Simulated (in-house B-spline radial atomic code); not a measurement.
**Au⁴⁵⁺: excited configurations in jj coupling**

Wanted: excitation energies of Au⁴⁵⁺ as differences of total energies (ΔSCF).

The numbers are computed with in-house B-spline radial atomic code version 1 (Dirac-Hartree-Fock, average of configuration, Fermi nucleus, basis-set limit), except any that are marked as measured or tabulated.

## (1) What is computed

```
element       : gold (Z = 79)
charge        : +45
electrons     : 34
configuration : 1s2 2s2 2p6 3s2 3p6 3d10 4s2 4p-2 4p+2
Hamiltonian   : Dirac-Coulomb
nucleus       : Fermi, rms radius 5.437 fm
```

In configurations, a minus sign after the shell means j = l − 1/2 and a plus sign j = l + 1/2; the count of electrons follows.

The run's settings:

```ini
Z = 79
electrons = 34.0
configuration = 1s2 2s2 2p6 3s2 3p6 3d10 4s2 4p-2 4p+2
hamiltonian = dirac
method = hf
spin_polarised = False
nucleus = fermi
rms_radius = 5.4371
mass_number = 197
atomic_mass = 196.966570103
speed_of_light = 137.035999084
```

From the earlier run of the reference: total energy -17657.594555 hartree. Levels, eight at most:

| orbital | occupation | energy (eV) | <r> (bohr) |
| --- | --- | --- | --- |
| 3s1/2 | 2 | -5629.86 | 0.1802 |
| 3p1/2 | 2 | -5359.55 | 0.1705 |
| 3p3/2 | 4 | -4929.87 | 0.1852 |
| 3d3/2 | 4 | -4494.96 | 0.1611 |
| 3d5/2 | 6 | -4402.70 | 0.1655 |
| 4s1/2 | 2 | -2640.28 | 0.3637 |
| 4p1/2 | 2 | -2520.22 | 0.3600 |
| 4p3/2 | 2 | -2384.82 | 0.3807 |

## (2) 1s2 2s2 2p6 3s2 3p6 3d10 4s2 4p-1 4p+2 6d+1

The settings differ from step 1 so:

```diff
@@ -2,3 +2,3 @@
 electrons = 34.0
-configuration = 1s2 2s2 2p6 3s2 3p6 3d10 4s2 4p-2 4p+2
+configuration = 1s2 2s2 2p6 3s2 3p6 3d10 4s2 4p-1 4p+2 6d+1
 hamiltonian = dirac
```

Main fields of the result record, rounded:

```text
{
  "status": "converged",
  "iterations": 8,
  "energy [hartree]": {"total": -17597.874369, "kinetic": 20392.0979387, "nuclear": -41227.8622151, "coulomb": 3504.14189789, "exact_exchange": -266.251990563},
  "breit [hartree]": {"gaunt": 23.33115, "retardation": -2.415619, "frequency_dependence": -0.4612514},
  "qed [hartree]": {"self_energy": 18.09524, "uehling": -3.668842, "wichmann_kroll": 0.160296},
  "recoil [hartree]": 0.03124984,
  "total_with_corrections [hartree]": -17562.8021448,
  "orbitals [hartree, bohr; first row names the columns]": [
    ["name", "occ", "eps", "<r>"],
    ["1s1/2", 2.0, -3071.2162, 0.016867],
    ["2s1/2", 2.0, -616.36063, 0.070318],
    ["2p1/2", 2.0, -593.64184, 0.057971],
    ["2p3/2", 4.0, -525.90434, 0.066441],
    ["3s1/2", 2.0, -208.52952, 0.18002],
    ["3p1/2", 2.0, -198.52424, 0.17059],
    ["3p3/2", 4.0, -182.81094, 0.18496],
    ["3d3/2", 4.0, -166.84907, 0.16089],
    ["3d5/2", 6.0, -163.48508, 0.1653],
    ["4s1/2", 2.0, -98.016806, 0.36247],
    ["4p1/2", 1.0, -93.891396, 0.3582],
    ["4p3/2", 2.0, -88.736131, 0.37903],
    ["6d5/2", 1.0, -32.874442, 0.98773]
  ],
  "sum_r [bohr^k]": {"-1": 521.9172, "1": 6.46143, "2": 2.519437},
  "energy_minus_base [hartree]": 59.7201857,
  "energy_minus_base_with_corrections [hartree]": 59.5935142
}
```

Run time: 0.56 s. Hardware: 1 thread, shared host.

energy_minus_base is the energy less that of the reference run.

## (3) Configuration 1s2 2s2 2p6 3s2 3p6 3d10 4s1 4p+4 6d-1

The settings differ from step 2 so:

```diff
@@ -2,3 +2,3 @@
 electrons = 34.0
-configuration = 1s2 2s2 2p6 3s2 3p6 3d10 4s2 4p-1 4p+2 6d+1
+configuration = 1s2 2s2 2p6 3s2 3p6 3d10 4s1 4p+4 6d-1
 hamiltonian = dirac
```

Main fields:

```text
{
  "status": "converged",
  "iterations": 8,
  "energy [hartree]": {"total": -17583.5459796, "kinetic": 20351.5330308, "nuclear": -41166.6773328, "coulomb": 3498.69519275, "exact_exchange": -267.096870397},
  "breit [hartree]": {"gaunt": 23.2975, "retardation": -2.423603, "frequency_dependence": -0.4775637},
  "qed [hartree]": {"self_energy": 18.02571, "uehling": -3.650746, "wichmann_kroll": 0.1595248},
  "recoil [hartree]": 0.0312243,
  "total_with_corrections [hartree]": -17548.5839329,
  "orbitals [hartree, bohr; first row names the columns]": [
    ["name", "occ", "eps", "<r>"],
    ["1s1/2", 2.0, -3071.5593, 0.016867],
    ["2s1/2", 2.0, -616.54802, 0.070326],
    ["2p1/2", 2.0, -593.79488, 0.057981],
    ["2p3/2", 4.0, -526.18542, 0.066428],
    ["3s1/2", 2.0, -208.67092, 0.18016],
    ["3p1/2", 2.0, -198.61237, 0.17063],
    ["3p3/2", 4.0, -183.09562, 0.18462],
    ["3d3/2", 4.0, -167.04457, 0.16083],
    ["3d5/2", 6.0, -163.71417, 0.16526],
    ["4s1/2", 1.0, -98.395306, 0.36213],
    ["4p3/2", 4.0, -88.609162, 0.37929],
    ["6d3/2", 1.0, -33.15733, 0.97867]
  ],
  "sum_r [bohr^k]": {"-1": 521.1425, "1": 6.488993, "2": 2.531117},
  "energy_minus_base [hartree]": 74.0485751,
  "energy_minus_base_with_corrections [hartree]": 73.8117261
}
```

Wall time 0.52 s (1 thread, shared host).

## (4) Run with 1s2 2s2 2p6 3s2 3p6 3d10 4s2 4p-2 4p+1 7g-1

The settings differ from step 3 so:

```diff
@@ -2,3 +2,3 @@
 electrons = 34.0
-configuration = 1s2 2s2 2p6 3s2 3p6 3d10 4s1 4p+4 6d-1
+configuration = 1s2 2s2 2p6 3s2 3p6 3d10 4s2 4p-2 4p+1 7g-1
 hamiltonian = dirac
```

Main fields:

```text
{
  "status": "converged",
  "iterations": 8,
  "energy [hartree]": {"total": -17591.9350478, "kinetic": 20398.7536589, "nuclear": -41221.7249076, "coulomb": 3498.84589571, "exact_exchange": -267.809694775},
  "breit [hartree]": {"gaunt": 23.36916, "retardation": -2.412278, "frequency_dependence": -0.4526457},
  "qed [hartree]": {"self_energy": 18.09192, "uehling": -3.670731, "wichmann_kroll": 0.1603891},
  "recoil [hartree]": 0.03120104,
  "total_with_corrections [hartree]": -17556.8180357,
  "orbitals [hartree, bohr; first row names the columns]": [
    ["name", "occ", "eps", "<r>"],
    ["1s1/2", 2.0, -3071.3716, 0.016867],
    ["2s1/2", 2.0, -616.60009, 0.070319],
    ["2p1/2", 2.0, -593.96898, 0.057959],
    ["2p3/2", 4.0, -526.10579, 0.066446],
    ["3s1/2", 2.0, -208.72207, 0.18003],
    ["3p1/2", 2.0, -198.83482, 0.17033],
    ["3p3/2", 4.0, -182.95574, 0.18498],
    ["3d3/2", 4.0, -167.08684, 0.16087],
    ["3d5/2", 6.0, -163.6694, 0.16529],
    ["4s1/2", 2.0, -98.216669, 0.36236],
    ["4p1/2", 2.0, -93.963707, 0.35845],
    ["4p3/2", 1.0, -88.971179, 0.37898],
    ["7g7/2", 1.0, -21.962041, 1.3497]
  ],
  "sum_r [bohr^k]": {"-1": 521.8395, "1": 6.802231, "2": 3.466966},
  "energy_minus_base [hartree]": 65.659507,
  "energy_minus_base_with_corrections [hartree]": 65.5776234
}
```

Run time: 0.65 s. Hardware: 1 thread, shared host.

## (5) Configuration 1s2 2s2 2p6 3s2 3p6 3d-3 3d+6 4s2 4p-1 4p+3 5g+1

The settings differ from step 4 so:

```diff
@@ -2,3 +2,3 @@
 electrons = 34.0
-configuration = 1s2 2s2 2p6 3s2 3p6 3d10 4s2 4p-2 4p+1 7g-1
+configuration = 1s2 2s2 2p6 3s2 3p6 3d-3 3d+6 4s2 4p-1 4p+3 5g+1
 hamiltonian = dirac
```

Main fields:

```text
{
  "status": "converged",
  "iterations": 8,
  "energy [hartree]": {"total": -17530.7867952, "kinetic": 20323.8951068, "nuclear": -41044.0719932, "coulomb": 3449.44131739, "exact_exchange": -260.051226261},
  "breit [hartree]": {"gaunt": 23.20064, "retardation": -2.408072, "frequency_dependence": -0.469562},
  "qed [hartree]": {"self_energy": 18.11961, "uehling": -3.670605, "wichmann_kroll": 0.1603774},
  "recoil [hartree]": 0.03137904,
  "total_with_corrections [hartree]": -17495.8230264,
  "orbitals [hartree, bohr; first row names the columns]": [
    ["name", "occ", "eps", "<r>"],
    ["1s1/2", 2.0, -3073.6804, 0.016867],
    ["2s1/2", 2.0, -618.84971, 0.070285],
    ["2p1/2", 2.0, -596.01991, 0.057927],
    ["2p3/2", 4.0, -528.48178, 0.0664],
    ["3s1/2", 2.0, -209.75479, 0.17936],
    ["3p1/2", 2.0, -199.57227, 0.16993],
    ["3p3/2", 4.0, -184.06701, 0.18406],
    ["3d3/2", 3.0, -168.39081, 0.15989],
    ["3d5/2", 6.0, -165.04838, 0.16426],
    ["4s1/2", 2.0, -98.252491, 0.36081],
    ["4p1/2", 1.0, -93.98091, 0.35639],
    ["4p3/2", 3.0, -88.764573, 0.3772],
    ["5g9/2", 1.0, -43.204957, 0.57394]
  ],
  "sum_r [bohr^k]": {"-1": 519.5908, "1": 6.239359, "2": 1.898583},
  "energy_minus_base [hartree]": 126.80776,
  "energy_minus_base_with_corrections [hartree]": 126.572633
}
```

Run time: 0.63 s. Hardware: 1 thread, shared host.

## (6) Run with 1s2 2s2 2p6 3s2 3p6 3d-3 3d+6 4s2 4p-2 4p+2 6d+1

The settings differ from step 5 so:

```diff
@@ -2,3 +2,3 @@
 electrons = 34.0
-configuration = 1s2 2s2 2p6 3s2 3p6 3d-3 3d+6 4s2 4p-1 4p+3 5g+1
+configuration = 1s2 2s2 2p6 3s2 3p6 3d-3 3d+6 4s2 4p-2 4p+2 6d+1
 hamiltonian = dirac
```

Main fields:

```text
{
  "status": "converged",
  "iterations": 8,
  "energy [hartree]": {"total": -17525.6310976, "kinetic": 20331.795276, "nuclear": -41032.15147, "coulomb": 3435.71708962, "exact_exchange": -260.991993207},
  "breit [hartree]": {"gaunt": 23.26234, "retardation": -2.410505, "frequency_dependence": -0.461002},
  "qed [hartree]": {"self_energy": 18.11648, "uehling": -3.672365, "wichmann_kroll": 0.160465},
  "recoil [hartree]": 0.03124978,
  "total_with_corrections [hartree]": -17490.6044413,
  "orbitals [hartree, bohr; first row names the columns]": [
    ["name", "occ", "eps", "<r>"],
    ["1s1/2", 2.0, -3073.9047, 0.016868],
    ["2s1/2", 2.0, -619.21087, 0.070291],
    ["2p1/2", 2.0, -596.44264, 0.05792],
    ["2p3/2", 4.0, -528.80796, 0.066412],
    ["3s1/2", 2.0, -210.23395, 0.17944],
    ["3p1/2", 2.0, -200.15438, 0.16975],
    ["3p3/2", 4.0, -184.50379, 0.18417],
    ["3d3/2", 3.0, -168.87933, 0.15998],
    ["3d5/2", 6.0, -165.50445, 0.16432],
    ["4s1/2", 2.0, -98.806235, 0.36056],
    ["4p1/2", 2.0, -94.406848, 0.35651],
    ["4p3/2", 2.0, -89.341216, 0.3769],
    ["6d5/2", 1.0, -32.992679, 0.98426]
  ],
  "sum_r [bohr^k]": {"-1": 519.4399, "1": 6.628934, "2": 2.611249},
  "energy_minus_base [hartree]": 131.963457,
  "energy_minus_base_with_corrections [hartree]": 131.791218
}
```

It took 0.55 s on 1 thread, shared host.

## (7) Configuration 1s2 2s2 2p6 3s2 3p6 3d10 4s2 4p-1 4p+3

The settings differ from step 6 so:

```diff
@@ -2,3 +2,3 @@
 electrons = 34.0
-configuration = 1s2 2s2 2p6 3s2 3p6 3d-3 3d+6 4s2 4p-2 4p+2 6d+1
+configuration = 1s2 2s2 2p6 3s2 3p6 3d10 4s2 4p-1 4p+3
 hamiltonian = dirac
```

Main fields:

```text
{
  "status": "converged",
  "iterations": 8,
  "energy [hartree]": {"total": -17652.6424864, "kinetic": 20449.2106692, "nuclear": -41390.5703162, "coulomb": 3558.07198899, "exact_exchange": -269.354828384},
  "breit [hartree]": {"gaunt": 23.42045, "retardation": -2.431711, "frequency_dependence": -0.4676581},
  "qed [hartree]": {"self_energy": 18.1026, "uehling": -3.668258, "wichmann_kroll": 0.1602754},
  "recoil [hartree]": 0.03130811,
  "total_with_corrections [hartree]": -17617.4954776,
  "orbitals [hartree, bohr; first row names the columns]": [
    ["name", "occ", "eps", "<r>"],
    ["1s1/2", 2.0, -3069.2061, 0.016867],
    ["2s1/2", 2.0, -614.58923, 0.07033],
    ["2p1/2", 2.0, -591.81517, 0.057983],
    ["2p3/2", 4.0, -524.13763, 0.066451],
    ["3s1/2", 2.0, -207.02367, 0.18013],
    ["3p1/2", 2.0, -196.98118, 0.17072],
    ["3p3/2", 4.0, -181.3433, 0.1851],
    ["3d3/2", 4.0, -165.29009, 0.16106],
    ["3d5/2", 6.0, -161.9401, 0.16549],
    ["4s1/2", 2.0, -97.088757, 0.36368],
    ["4p1/2", 1.0, -92.809101, 0.35958],
    ["4p3/2", 3.0, -87.661132, 0.38061]
  ],
  "sum_r [bohr^k]": {"-1": 523.9768, "1": 5.864231, "2": 1.591034},
  "energy_minus_base [hartree]": 4.9520683,
  "energy_minus_base_with_corrections [hartree]": 4.90018146
}
```


## (8) The excitation energies

| net move | configuration | energy above the reference (eV) | with Breit, QED, recoil (eV) | largest <r> (bohr) |
| --- | --- | --- | --- | --- |
| 4p1/2 → 4p3/2 | 1s2 2s2 2p6 3s2 3p6 3d10 4s2 4p-1 4p+3 | 134.75 | 133.34 | 0.381 |
| 4p1/2 → 6d5/2 | 1s2 2s2 2p6 3s2 3p6 3d10 4s2 4p-1 4p+2 6d+1 | 1625.07 | 1621.62 | 0.988 |
| 4p3/2 → 7g7/2 | 1s2 2s2 2p6 3s2 3p6 3d10 4s2 4p-2 4p+1 7g-1 | 1786.69 | 1784.46 | 1.35 |
| 2×4p1/2, 4s → 2×4p3/2, 6d3/2 | 1s2 2s2 2p6 3s2 3p6 3d10 4s1 4p+4 6d-1 | 2014.96 | 2008.52 | 0.979 |
| 3d3/2, 4p1/2 → 4p3/2, 5g9/2 | 1s2 2s2 2p6 3s2 3p6 3d-3 3d+6 4s2 4p-1 4p+3 5g+1 | 3450.61 | 3444.22 | 0.574 |
| 3d3/2 → 6d5/2 | 1s2 2s2 2p6 3s2 3p6 3d-3 3d+6 4s2 4p-2 4p+2 6d+1 | 3590.91 | 3586.22 | 0.984 |

The energies run from 134.75 eV (4p1/2 → 4p3/2) to 3590.91 eV (3d3/2 → 6d5/2). Koopmans' estimate of the ionisation threshold is 2384.82 eV; 2 configurations exceed it by over 2 % and could autoionise. These are averages over configurations, without correlation, not spectroscopic levels.
